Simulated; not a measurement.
# UBHLYP/6-311+G(d,p) run of CH3F2Si (SMILES C[Si](F)F)

Aim: the electronic atomisation energy of CH3F2Si at UBHLYP/6-311+G**, from 5 runs. 

The results are computed with an electronic-structure code.

34 further runs of the same task are left out: 34 set aside as unsound or not needed. Runs told in other sessions of the task aren't counted.

## (1) The structure to begin with

CH3F2Si has 7 atoms, charge 0, and is taken as a doublet. SMILES: `C[Si](F)F`. Geometry: relaxed at PBE0-D4/def2-TZVP.

Bond lengths: C1–Si2 1.860 Å, Si2–F3 1.598 Å, Si2–F4 1.598 Å, C1–H5 1.091 Å, C1–H6 1.091 Å, C1–H7 1.094 Å. Angles: C1–Si2–F3 108.7°, C1–Si2–F4 108.7°, F3–Si2–F4 106.1°, Si2–C1–H5 110.5°, Si2–C1–H6 110.5°, Si2–C1–H7 108.7°, H5–C1–H6 109.0°, H5–C1–H7 109.0°, H6–C1–H7 109.0°.

## (2) The energy at UBHLYP/6-311+G(d,p)

in.yaml

```yaml
crystal:
  periodic: [false, false, false]
  atoms:
    - symbol: C
      position_ang: [-0.274200, 0.729000, -0.218000]
    - symbol: Si
      position_ang: [0.785100, -0.790400, -0.045500]
    - symbol: F
      position_ang: [1.077400, -1.037600, 1.505800]
    - symbol: F
      position_ang: [-0.050900, -2.056800, -0.546000]
    - symbol: H
      position_ang: [-0.539200, 0.893800, -1.263500]
    - symbol: H
      position_ang: [0.252700, 1.607700, 0.157300]
    - symbol: H
      position_ang: [-1.189800, 0.586300, 0.364200]
basis:
  gaussian:
    orbitals: 6-311+G_st__st_-spherical.json
magnetization:
  spin_polarized: true
  initial_magnetization: 1
hamiltonian:
  xc: {name: BHLYP}
accuracy: high
output:
  orbitals: {seedname: orbitals}
```

The basis set 6-311+G** is read from a file made from the Basis Set Exchange's data (not shown).

On the command line:

```sh
dft run in.yaml --threads 1 --pin off --max-ram 3480MiB --events-out events.jsonl --progress --plain --runs-dir runs
```

Standard output:

```text
Warning: RAYON_NUM_THREADS=1 ignored (pool sized by the plan → 1); use --threads N
Functional definition: BHLYP
  name "BHLYP"
  parameter a = 0.5
  exchange = (1 - a)*b88_x + a*exact_x
  correlation = lyp_c
2125 factors; integrals over basis functions are off by at most 5.8e-9 eV
mean field evaluation 1: about -14393.0752 eV, gradient 4.0e1 eV
mean field evaluation 2: about -14393.4838 eV, gradient 4.1e1 eV
mean field evaluation 4: about -14398.9956 eV, gradient 1.5e0 eV
mean field evaluation 8: about -14399.0624 eV, gradient 2.5e-2 eV
mean field evaluation 16: about -14399.0624 eV, gradient 3.9e-5 eV
mean field -14399.06241921 eV, -529.1557838709 hartree, gradient 4.9e-8 eV, S^2 0.752145; 0 other end points of the search recorded, 0 dependent functions left out
reference -14399.06244958 eV, -529.1557849870 hartree; 21, 20 occupied and 93, 94 virtual orbitals, 2125 factors
Total energy: -14399.06244958 eV, -529.1557849870 hartree
```

It took 15 s on 1 thread of Arm Neoverse V1, shared host; peak memory 0.49 GiB.

## (3) The C atom, same level

run.yaml

```yaml
crystal:
  periodic: [false, false, false]
  atoms:
    - symbol: C
      position_ang: [0.000000, 0.000000, 0.000000]
basis:
  gaussian: {orbitals: 6-311+G_st__st_.json}
magnetization: {spin_polarized: true, initial_magnetization: 2}
hamiltonian: {xc: {name: BHLYP}}
accuracy: high
```

The basis set 6-311+G** is read from a file made from the Basis Set Exchange's data (not shown).

Run the same way, it converges to -37.84538 Eh (log not shown).

## (4) The F atom, same level

molecule.yaml

```yaml
crystal:
  periodic: [false, false, false]
  atoms:
    - {symbol: F, position_ang: [0.000000, 0.000000, 0.000000]}
basis:
  gaussian: {orbitals: 6-311+G_st__st_.json}
hamiltonian: {xc: {name: BHLYP}}
accuracy: high
magnetization: {spin_polarized: true, initial_magnetization: 1}
```

The basis set 6-311+G** is read from a file made from the Basis Set Exchange's data (not shown).

Run the same way, it converges to -99.73430 Eh (log not shown).

## (5) The H atom at the same level

molecule.yaml

```yaml
crystal:
  periodic: [false, false, false]
  atoms:
    - {symbol: H, position_ang: [0.000000, 0.000000, 0.000000]}
basis:
  gaussian:
    orbitals: 6-311+G_st__st_.json
magnetization:
  spin_polarized: true
  initial_magnetization: 1
hamiltonian:
  xc: {name: BHLYP}
accuracy: high
```

The basis set 6-311+G** is read from a file made from the Basis Set Exchange's data (not shown).

Run the same way, it converges to -0.49855 Eh (log not shown).

## (6) The Si atom

in.yaml

```yaml
basis:
  gaussian:
    orbitals: 6-311+G_st__st_-spherical.json
crystal:
  periodic: [false, false, false]
  atoms:
    - {symbol: Si, position_ang: [0.000000, 0.000000, 0.000000]}
magnetization:
  spin_polarized: true
  initial_magnetization: 2
hamiltonian:
  xc: {name: BHLYP}
accuracy: high
```

The basis set 6-311+G** is read from a file made from the Basis Set Exchange's data (not shown).

Run the same way, it converges to -289.37814 Eh (log not shown).

## (7) What came out

At UBHLYP/6-311+G**:

| quantity | value |
| --- | --- |
| molecule: total energy | -529.15578 Eh |
| molecule: HOMO energy (highest over α and β) | -7.82 eV |
| molecule: LUMO energy (lowest over α and β) | -2.00 eV |
| molecule: ⟨S²⟩ | 0.752 |
| C atom: total energy | -37.84538 Eh |
| C atom: ⟨S²⟩ | 2.004 |
| F atom: total energy | -99.73430 Eh |
| F atom: ⟨S²⟩ | 0.752 |
| H atom: total energy | -0.49855 Eh |
| H atom: ⟨S²⟩ | 0.750 |
| Si atom: total energy | -289.37814 Eh |
| Si atom: ⟨S²⟩ | 2.003 |
| electronic atomisation energy | 26.341 eV |

**Reading.** Taking the molecule apart into free atoms costs 26.34 eV (2542 kJ/mol), before zero-point energy and without spin-orbit coupling.
